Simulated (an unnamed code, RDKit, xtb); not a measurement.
# C3H5AlClN: ranking a sample of isomers

A sample of isomers of C3H5AlClN is drawn. Aim: find which of them has the lowest free energy at 298.15 K, then its properties. The sample is small against all isomers, and the most stable one of this formula need not be in it.

The funnel: GFN2-xTB relaxations, single points with a density functional, relaxations at B3LYP-D3(BJ)/def2-SVP, harmonic vibrations (at GFN2-xTB), and a last energy at a higher level. All values are calculated.

2 further runs of the same task are left out: 2 set aside as unsound or not needed.

### 1 Possible bonding patterns

Isomers were taken from a list of plausible structures; this is a sample, not all of them. That gives 3 candidates.

| label | SMILES | spin |
| --- | --- | --- |
| c467 | [CH3][Al]([C]#N)[CH2]Cl | singlet |
| c656 | [CH3][Al]([Cl])[CH2]C#N | singlet |
| c761 | N#C[CH2][AlH][CH2]Cl | singlet |

Candidates are built by distance geometry, with a force field where one applies, in up to four conformers (letters a to d).

### 2 First filter: tight binding

All 9 starts are relaxed the same way. One of them, c761a (taken from a list of positional isomers, embedded by distance geometry and UFF), in full:

Input file start.xyz:

```xyz
11
c761a
C     -1.968108    -0.342552     0.754535
C     -1.649001     1.059503     0.417569
C      1.525751     0.885056     1.755651
Al     0.340698     1.224434     0.218230
Cl     1.340021    -0.834401     2.253692
N     -2.211058    -1.415066     1.090595
H     -1.976812     1.735809     1.225753
H     -2.133317     1.266549    -0.517056
H      0.958835     1.780302    -1.183552
H      2.575009     1.075485     1.443122
H      1.282052     1.592303     2.596314
```

The run is started by

```bash
$ xtb start.xyz --gfn 2 --opt
```

The program printed, cut to the lines that bear on the results:

```text
* xtb version 6.7.1
[...]
          :  # basis functions                  41          :
[...]
          :  # electrons                        32          :
[...]
          :  Hamiltonian                  GFN2-xTB          :
[...]
          :  net charge                          0          :
          :  unpaired electrons                  0          :
[...]
   *** convergence criteria satisfied after 16 iterations ***
[...]
   *** GEOMETRY OPTIMIZATION CONVERGED AFTER 22 ITERATIONS ***
[...]
   *** convergence criteria satisfied after 3 iterations ***
[...]
         ::                     SUMMARY                     ::
         :::::::::::::::::::::::::::::::::::::::::::::::::::::
         :: total energy             -17.458225714631 Eh    ::
         :: gradient norm              0.000931302465 Eh/a0 ::
         :: HOMO-LUMO gap              4.867611721082 eV    ::
         ::.................................................::
         :: SCC energy               -17.678507783795 Eh    ::
         :: -> isotropic ES            0.041513372197 Eh    ::
         :: -> anisotropic ES          0.002093756680 Eh    ::
         :: -> anisotropic XC          0.016627240482 Eh    ::
         :: -> dispersion             -0.007330293803 Eh    ::
         :: repulsion energy           0.220282069164 Eh    ::
         :: add. restraining           0.000000000000 Eh    ::
         :: total charge               0.000000000000 e     ::
         :::::::::::::::::::::::::::::::::::::::::::::::::::::
[...]
        16        2.0000           -0.3980393             -10.8312 (HOMO)
        17                         -0.2191578              -5.9636 (LUMO)
[...]
     #   Z          covCN         q      C6AA      α(0)
     1   6 C        2.010     0.116    28.168     8.571
     2   6 C        3.659    -0.162    23.959     7.024
     3   6 C        3.562    -0.127    23.930     7.131
     4  13 Al       3.432     0.332    94.172    19.775
     5  17 Cl       1.640    -0.039   100.417    15.331
     6   7 N        0.911    -0.283    27.314     7.559
     7   1 H        0.923     0.087     1.911     2.162
     8   1 H        0.924     0.073     2.048     2.238
     9   1 H        0.884    -0.134     6.923     4.118
    10   1 H        0.924     0.066     2.127     2.281
    11   1 H        0.924     0.070     2.084     2.258
[...]
     #   Z sym  total        # sym  WBO       # sym  WBO       # sym  WBO
 ---------------------------------------------------------------------------
     1   6 C    3.949 --     6 N    2.769     2 C    1.067
     2   6 C    3.926 --     1 C    1.067     8 H    0.897     7 H    0.887
                             4 Al   0.886
     3   6 C    3.649 --    10 H    0.953    11 H    0.950     5 Cl   0.849
                             4 Al   0.827
     4  13 Al   3.519 --     2 C    0.886     9 H    0.877     3 C    0.827
                             5 Cl   0.596
     5  17 Cl   1.487 --     3 C    0.849     4 Al   0.596
     6   7 N    3.000 --     1 C    2.769
     7   1 H    0.992 --     2 C    0.887
     8   1 H    0.995 --     2 C    0.897
     9   1 H    0.982 --     4 Al   0.877
    10   1 H    0.995 --     3 C    0.953
[...]
molecular dipole:
                 x           y           z       tot (Debye)
 q only:        0.669       1.316       0.274
   full:        0.688       1.441       0.344       4.150
molecular quadrupole (traceless):
[...]
          | TOTAL ENERGY              -17.458225714631 Eh   |
          | GRADIENT NORM               0.000931302465 Eh/α |
          | HOMO-LUMO GAP               4.867611721082 eV   |
           -------------------------------------------------
[...]
```

### 3 Distinct minima at GFN2-xTB

9 of the 9 relaxations converged. 9 distinct structures remain:

| label | start | SMILES after | spin | energy (kcal/mol) | note |
| --- | --- | --- | --- | --- | --- |
| c656c | drawn | [CH3][Al]([Cl])[CH2]C#N | singlet | 0.0 |  |
| c656a | drawn | [CH3][Al]([Cl])[CH2]C#N | singlet | 0.7 |  |
| c656b | drawn | [CH3][Al]([Cl])[CH2]C#N | singlet | 0.7 |  |
| c761a | drawn | [N][C][CH2][AlH]1[CH2][Cl]1 ‡ | singlet | 41.4 | bonds changed |
| c761b | drawn | [N][C][CH2][AlH]1[CH2][Cl]1 ‡ | singlet | 41.5 | bonds changed |
| c761d | drawn | [N][C][CH2][AlH]1[CH2][Cl]1 ‡ | singlet | 41.5 | bonds changed |
| c761c | drawn | [N][C][CH2][AlH]1[CH2][Cl]1 ‡ | singlet | 41.7 | bonds changed |
| c467a | drawn | [CH3][Al]1([C][N])[CH2][Cl]1 ‡ | singlet | 54.2 | bonds changed |
| c467b | drawn | [CH3][Al]1([C][N])[CH2][Cl]1 ‡ | singlet | 54.4 | bonds changed |

‡ marks the bonded skeleton alone, with all bonds drawn single: no Lewis structure was assigned that passes a check against the bond lengths.

### 4 Second filter: single points

A choice of the minima (the low ones first, few conformers of a pattern, up to a cap) and the lowest that fell apart get a single point at r2SCAN-D4/def2-SVP on the tight-binding geometry, and one at HF/STO-3G for comparison. The lowest singlets are also tried as triplets at the same geometry (label ending in t). Within 40 kcal/mol but not screened, among others: c656b. The first, c656c:

Input file input.yaml:

```yaml
crystal:
  periodic: [false, false, false]
  atoms:
    - {symbol: C, position_ang: [1.593929, 0.843023, 0.348779]}
    - {symbol: C, position_ang: [-1.729613, 0.699576, 1.448601]}
    - {symbol: C, position_ang: [-1.281383, -0.589147, 1.864622]}
    - {symbol: Al, position_ang: [-0.234772, 1.602904, 0.408038]}
    - {symbol: Cl, position_ang: [-0.809326, 3.315621, -0.518913]}
    - {symbol: N, position_ang: [-0.894944, -1.619955, 2.185446]}
    - {symbol: H, position_ang: [2.310534, 1.437562, 0.924342]}
    - {symbol: H, position_ang: [1.609331, -0.168068, 0.762317]}
    - {symbol: H, position_ang: [1.989516, 0.792621, -0.671143]}
    - {symbol: H, position_ang: [-2.632742, 0.586302, 0.833255]}
    - {symbol: H, position_ang: [-2.014091, 1.279254, 2.336861]}
basis:
  gaussian:
    orbitals: def2-SVP
hamiltonian:
  xc: r2scan
  dispersion: d4
scf:
  lower_state_search: off
output: {orbitals: {seedname: orbitals}}
```

The run is started by

```bash
$ dft run input.yaml --threads 2 --pin off --max-ram 5220MiB --events-out events.jsonl --progress --plain --runs-dir runs
```

The program printed, cut to the lines that bear on the results:

```text
Warning: RAYON_NUM_THREADS=2 ignored (pool sized by the plan → 2); use --threads N
Functional definition: r2SCAN
  name "r2SCAN"
[...]
1324 factors; their error is unknown
[...]
mean field -23790.13717317 eV, -874.2714155797 hartree, gradient 9.8e-6 eV, S^2 0.000000; 0 other end points of the search recorded, 0 dependent functions left out
reference -23790.13718339 eV, -874.2714159556 hartree; 30, 30 occupied and 87, 87 virtual orbitals, 1324 factors
Total energy: -23790.20181783 eV, -874.2737912274 hartree
Checks for a lower state left out: stability, starts, cluster_reference, orbital_swaps, neighbouring_geometries, increment
```

Wall time 1.8 s (2 threads of Intel Xeon Platinum 8375C at 2.90GHz (Ice Lake), shared host); peak memory 0.16 GiB.

Relative energies in kcal/mol, each column from its lowest structure that stays in one piece:

| label | SMILES | spin | GFN2-xTB | HF/STO-3G | r2SCAN-D4/def2-SVP |
| --- | --- | --- | --- | --- | --- |
| c656c | [CH3][Al]([Cl])[CH2]C#N | singlet | 0.0 | 0.0 | 0.0 |
| c656a | [CH3][Al]([Cl])[CH2]C#N | singlet | 0.7 | 1.2 | 0.6 |
| c761b | [N][C][CH2][AlH]1[CH2][Cl]1 ‡ | singlet | 41.5 | 71.3 | 59.5 |
| c761a | [N][C][CH2][AlH]1[CH2][Cl]1 ‡ | singlet | 41.4 | 71.6 | 59.8 |
| c656ct | [CH3][Al]([Cl])[CH2]C#N | triplet | – | – | 115.4 |
| c761bt | [N][C][CH2][AlH]1[CH2][Cl]1 ‡ | triplet | – | – | 178.9 |

‡ marks the bonded skeleton alone, with all bonds drawn single: no Lewis structure was assigned that passes a check against the bond lengths.

Measured from c656c, GFN2-xTB misplaces c761a by 18 kcal/mol against r2SCAN-D4/def2-SVP, so minima dropped on its energies alone could hide the lowest isomer.

### 5 Refinement at B3LYP-D3(BJ)/def2-SVP

3 candidates are relaxed at B3LYP-D3(BJ)/def2-SVP (chosen among the lowest in one piece, one conformer a pattern, with other spins of them). The first, c656c:

input.yaml: that of step 4 with these lines changed.

```diff
@@ -8,3 +8,3 @@
     - {symbol: Cl, position_ang: [-0.809326, 3.315621, -0.518913]}
-    - {symbol: N, position_ang: [-0.894944, -1.619955, 2.185446]}
+    - {symbol: "N", position_ang: [-0.894944, -1.619955, 2.185446]}
     - {symbol: H, position_ang: [2.310534, 1.437562, 0.924342]}
@@ -17,7 +17,9 @@
     orbitals: def2-SVP
+total_charge: 0
 hamiltonian:
-  xc: r2scan
-  dispersion: d4
+  xc: {name: B3LYP}
+  dispersion: d3bj
 scf:
-  lower_state_search: off
-output: {orbitals: {seedname: orbitals}}
+  lower_state_search: "off"
+relax:
+  f_tol: 0.006
```

The run is started by

```bash
$ dft run input.yaml --threads 2 --pin off --max-ram 5220MiB --events-out events.jsonl --progress --plain --runs-dir runs
```

The program printed, cut to the lines that bear on the results:

```text
Warning: RAYON_NUM_THREADS=2 ignored (pool sized by the plan → 2); use --threads N
[...]
Functional definition: B3LYP
  name "B3LYP"
[...]
1263 factors; integrals over basis functions are off by at most 3.4e-4 eV
[...]
mean field -23795.40947119 eV, -874.4651689584 hartree, gradient 5.2e-6 eV, S^2 0.000000; 0 other end points of the search recorded, 0 dependent functions left out
[...]
reference -23795.40974132 eV, -874.4651788855 hartree; 30, 30 occupied and 87, 87 virtual orbitals, 1263 factors
relax step   1: F+E_penalty+E_count = -23795.86722217 eV  Δ(F+E_penalty+E_count) = +0.000e0 eV  max|allowed force component| = 1.706e0 eV/Å  Δτ_max = 0.0000 Å  (16 SCF iters, accepted)
[...]
relax step   6: F+E_penalty+E_count = -23796.00386594 eV  Δ(F+E_penalty+E_count) = -9.184e-5 eV  max|allowed force component| = 7.548e-3 eV/Å  Δτ_max = 0.0095 Å  (14 SCF iters, accepted)
[...]
Atom 2 at    -1.306181    -0.620609     1.951965 Å, force    -0.000840    -0.000847     0.000719 eV/Å
Atom 3 at    -0.213089     1.562066     0.475181 Å, force     0.000108    -0.000667    -0.001924 eV/Å
Atom 4 at    -0.730009     3.437700    -0.352953 Å, force    -0.000195     0.000312     0.000313 eV/Å
Atom 5 at    -0.904429    -1.631254     2.358632 Å, force     0.000112     0.000607    -0.000572 eV/Å
Atom 6 at     2.303207     1.476328     0.848455 Å, force    -0.001293    -0.001964    -0.001722 eV/Å
Atom 7 at     1.636454    -0.177209     0.745400 Å, force     0.000339     0.001656    -0.000350 eV/Å
Atom 8 at     1.899216     0.794614    -0.734992 Å, force    -0.001097    -0.000086     0.002837 eV/Å
Atom 9 at    -2.550242     0.525636     0.697075 Å, force     0.000403     0.000196     0.000102 eV/Å
Atom 10 at    -2.090049     1.317686     2.208211 Å, force     0.000115    -0.000682     0.000103 eV/Å
Dipole moment:    -0.004929     0.450066    -0.232282 e Å
Checks for a lower state left out: stability, starts, cluster_reference, orbital_swaps, neighbouring_geometries, increment
```

It took 52 s on 2 threads of Intel Xeon Platinum 8375C at 2.90GHz (Ice Lake), shared host; peak memory 0.26 GiB.

Energy change by step (eV): 0.0000, -0.1248, -0.1343, -0.1307, -0.1366, -0.1366, -0.1367, -0.1368, -0.1368, -0.1369, -0.1370, -0.1371, -0.1371, -0.1371, -0.1371, -0.1371, -0.1371, -0.1371, -0.1372, -0.1372.

After the run. Bond lengths: C2–C3 1.449 Å, C1–Al4 1.937 Å, C2–Al4 1.985 Å, Al4–Cl5 2.114 Å, C3–N6 1.161 Å, C1–H7 1.104 Å, C1–H8 1.102 Å, C1–H9 1.103 Å, C2–H10 1.104 Å, C2–H11 1.104 Å. Some angles: C2–C3–N6 176.0°, C3–C2–Al4 111.4°, C1–Al4–C2 124.5°, C1–Al4–Cl5 121.8°, C2–Al4–Cl5 113.8°, C3–C2–H10 110.4°, C3–C2–H11 110.5°, Al4–C2–H10 109.0°, Al4–C2–H11 109.0°, Al4–C1–H7 110.7°.

### 6 Ranking at B3LYP-D3(BJ)/def2-SVP

| label | spin | r2SCAN-D4/def2-SVP (kcal/mol) | B3LYP-D3(BJ)/def2-SVP, relaxed (kcal/mol) | time | note |
| --- | --- | --- | --- | --- | --- |
| c656c | singlet | 0.0 | 0.0 | 52 s |  |
| c656ct | triplet | 115.4 | 47.4 | 7.2 min | rearranged to [CH2][C][N][Al]([CH3])[Cl] ‡ |
| c761b | singlet | 59.5 | 54.3 | 55 s |  |

‡ marks the bonded skeleton alone, with all bonds drawn single: no Lewis structure was assigned that passes a check against the bond lengths.

c656c: Bond lengths: C2–C3 1.449 Å, C1–Al4 1.937 Å, C2–Al4 1.985 Å, Al4–Cl5 2.114 Å, C3–N6 1.161 Å, C1–H7 1.104 Å, C1–H8 1.102 Å, C1–H9 1.103 Å, C2–H10 1.104 Å, C2–H11 1.104 Å. Some angles: C2–C3–N6 176.0°, C3–C2–Al4 111.4°, C1–Al4–C2 124.5°, C1–Al4–Cl5 121.8°, C2–Al4–Cl5 113.8°, C3–C2–H10 110.4°, C3–C2–H11 110.5°, Al4–C2–H10 109.0°, Al4–C2–H11 109.0°, Al4–C1–H7 110.7°.

c656ct: Bond lengths: C2–C3 1.413 Å, C1–Al4 1.939 Å, Al4–Cl5 2.114 Å, C3–N6 1.239 Å, Al4–N6 1.773 Å, C1–H7 1.103 Å, C1–H8 1.101 Å, C1–H9 1.103 Å, C2–H10 1.101 Å, C2–H11 1.093 Å. Some angles: C2–C3–N6 133.5°, C1–Al4–Cl5 122.1°, C1–Al4–N6 122.4°, Cl5–Al4–N6 115.5°, C3–N6–Al4 174.9°, C3–C2–H10 120.8°, C3–C2–H11 121.0°, Al4–C1–H7 110.6°, Al4–C1–H8 111.8°, Al4–C1–H9 110.9°.

c761b: Bond lengths: C1–C2 1.448 Å, C2–Al4 1.993 Å, C3–Al4 1.960 Å, C3–Cl5 1.909 Å, C1–N6 1.162 Å, C2–H7 1.103 Å, C2–H8 1.104 Å, Al4–H9 1.575 Å, C3–H10 1.096 Å, C3–H11 1.097 Å. Some angles: C1–C2–Al4 110.1°, C2–C1–N6 175.5°, C2–Al4–C3 115.2°, Al4–C3–Cl5 78.8°, C1–C2–H7 110.3°, C1–C2–H8 110.1°, Al4–C2–H7 109.8°, Al4–C2–H8 109.8°, C2–Al4–H9 121.6°, C3–Al4–H9 123.0°.

### 7 Harmonic analysis of the finalists

The lowest few in one piece go on as finalists. In this search the thermal terms come from GFN2-xTB at its own nearest minimum. The first, c656c:

Input file start.xyz:

```xyz
11
c656c
C      1.576094     0.836606     0.318887
C     -1.714532     0.658128     1.406345
C     -1.306181    -0.620609     1.951965
Al    -0.213089     1.562066     0.475181
Cl    -0.730009     3.437700    -0.352953
N     -0.904429    -1.631254     2.358632
H      2.303207     1.476328     0.848455
H      1.636454    -0.177209     0.745400
H      1.899216     0.794614    -0.734992
H     -2.550242     0.525636     0.697075
H     -2.090049     1.317686     2.208211
```

The run is started by

```bash
$ xtb start.xyz --gfn 2 --ohess tight
```

The program printed, cut to the lines that bear on the results:

```text
* xtb version 6.7.1
[...]
          :  # basis functions                  41          :
[...]
          :  # electrons                        32          :
[...]
          :  Hamiltonian                  GFN2-xTB          :
[...]
          :  net charge                          0          :
          :  unpaired electrons                  0          :
[...]
   *** convergence criteria satisfied after 15 iterations ***
[...]
   *** GEOMETRY OPTIMIZATION CONVERGED AFTER 13 ITERATIONS ***
[...]
   *** convergence criteria satisfied after 3 iterations ***
[...]
         ::                     SUMMARY                     ::
         :::::::::::::::::::::::::::::::::::::::::::::::::::::
         :: total energy             -17.524305841535 Eh    ::
         :: gradient norm              0.000106802934 Eh/a0 ::
         :: HOMO-LUMO gap              4.062153988795 eV    ::
         ::.................................................::
         :: SCC energy               -17.761948514162 Eh    ::
         :: -> isotropic ES            0.042019462063 Eh    ::
         :: -> anisotropic ES          0.001955945198 Eh    ::
         :: -> anisotropic XC          0.012357974766 Eh    ::
         :: -> dispersion             -0.006469567653 Eh    ::
         :: repulsion energy           0.237642672628 Eh    ::
         :: add. restraining           0.000000000000 Eh    ::
         :: total charge               0.000000000000 e     ::
         :::::::::::::::::::::::::::::::::::::::::::::::::::::
[...]
        16        2.0000           -0.3945892             -10.7373 (HOMO)
        17                         -0.2453079              -6.6752 (LUMO)
[...]
molecular dipole:
                 x           y           z       tot (Debye)
 q only:        0.237       0.546      -0.355
   full:        0.039       0.988      -0.524       2.844
molecular quadrupole (traceless):
[...]
          | TOTAL ENERGY              -17.524305841529 Eh   |
          | TOTAL ENTHALPY            -17.444917542609 Eh   |
          | TOTAL FREE ENERGY         -17.490066566121 Eh   |
          | GRADIENT NORM               0.000106456973 Eh/α |
[...]
```

### 8 Zero-point energy and free-energy terms

As xtb prints them, at 298.15 K, with its own treatment of low modes:

| label | SMILES | spin | lowest mode (cm⁻¹) | zero-point (kcal/mol) | G − E (kcal/mol) |
| --- | --- | --- | --- | --- | --- |
| c656c | [CH3][Al]([Cl])[CH2]C#N | singlet | 22 | 43.5 | 21.5 |
| c656ct | [CH2][C][N][Al]([CH3])[Cl] ‡ | triplet | 33 | 42.2 | 19.9 |
| c761b | [N][C][CH2][AlH]1[CH2][Cl]1 ‡ | singlet | 22 | 41.5 | 20.3 |

‡ marks the bonded skeleton alone, with all bonds drawn single: no Lewis structure was assigned that passes a check against the bond lengths.

### 9 The final energy

Single points at CCSD(T)/def2-SVP + MP2/def2-TZVPP - MP2/def2-SVP on the refined geometries decide the order.

c656c, CCSD(T)/def2-SVP:

Input file input.yaml:

```yaml
crystal:
  periodic: [false, false, false]
  atoms:
    - {symbol: C, position_ang: [1.576094, 0.836606, 0.318887]}
    - {symbol: C, position_ang: [-1.714532, 0.658128, 1.406345]}
    - {symbol: C, position_ang: [-1.306181, -0.620609, 1.951965]}
    - {symbol: Al, position_ang: [-0.213089, 1.562066, 0.475181]}
    - {symbol: Cl, position_ang: [-0.730009, 3.437700, -0.352953]}
    - {symbol: "N", position_ang: [-0.904429, -1.631254, 2.358632]}
    - {symbol: H, position_ang: [2.303207, 1.476328, 0.848455]}
    - {symbol: H, position_ang: [1.636454, -0.177209, 0.745400]}
    - {symbol: H, position_ang: [1.899216, 0.794614, -0.734992]}
    - {symbol: H, position_ang: [-2.550242, 0.525636, 0.697075]}
    - {symbol: H, position_ang: [-2.090049, 1.317686, 2.208211]}
basis:
  gaussian:
    orbitals: def2-SVP
correlation:
  method: ccsd_t
  frozen_orbitals: {C: 1, "N": 1, Cl: 5, Al: 5, H: 0}
```

The run is started by

```bash
$ dft run input.yaml --threads 2 --pin off --max-ram 5220MiB --events-out events.jsonl --progress --plain --runs-dir runs
```

The program printed, cut to the lines that bear on the results:

```text
Warning: RAYON_NUM_THREADS=2 ignored (pool sized by the plan → 2); use --threads N
Functional definition: HF
  name "HF"
[...]
1159 factors; integrals over basis functions are off by at most 1.2e-3 eV
[...]
mean field -23731.59696774 eV, -872.1201027104 hartree, gradient 1.4e-6 eV, S^2 0.000000; 0 other end points of the search recorded, 0 dependent functions left out
14 core orbitals not correlated: weight in the atoms' cores, before any rotation towards them, 1.000 or more for the frozen orbitals, at most 0.000 for the correlated occupied ones
reference -23731.59696774 eV, -872.1201027104 hartree; 16, 16 occupied and 87, 87 virtual orbitals, 1159 factors
second order -20.41703284 eV of doubles, -0.00000000 eV of singles
cycle   1  -21.02330417 eV  change   -6.1e-1 eV  update   1.1e-1
[...]
cycle   9  -21.72888321 eV  change    6.5e-6 eV  update   1.6e-5
perturbative correction -0.72503161 eV, -0.0266444202 hartree
Total energy: -23754.05088256 eV, -872.9452688602 hartree
```

It took 9.3 s on 2 threads of Intel Xeon Platinum 8375C at 2.90GHz (Ice Lake), shared host; peak memory 0.6 GiB.

(Continued in part 2 of 2.)
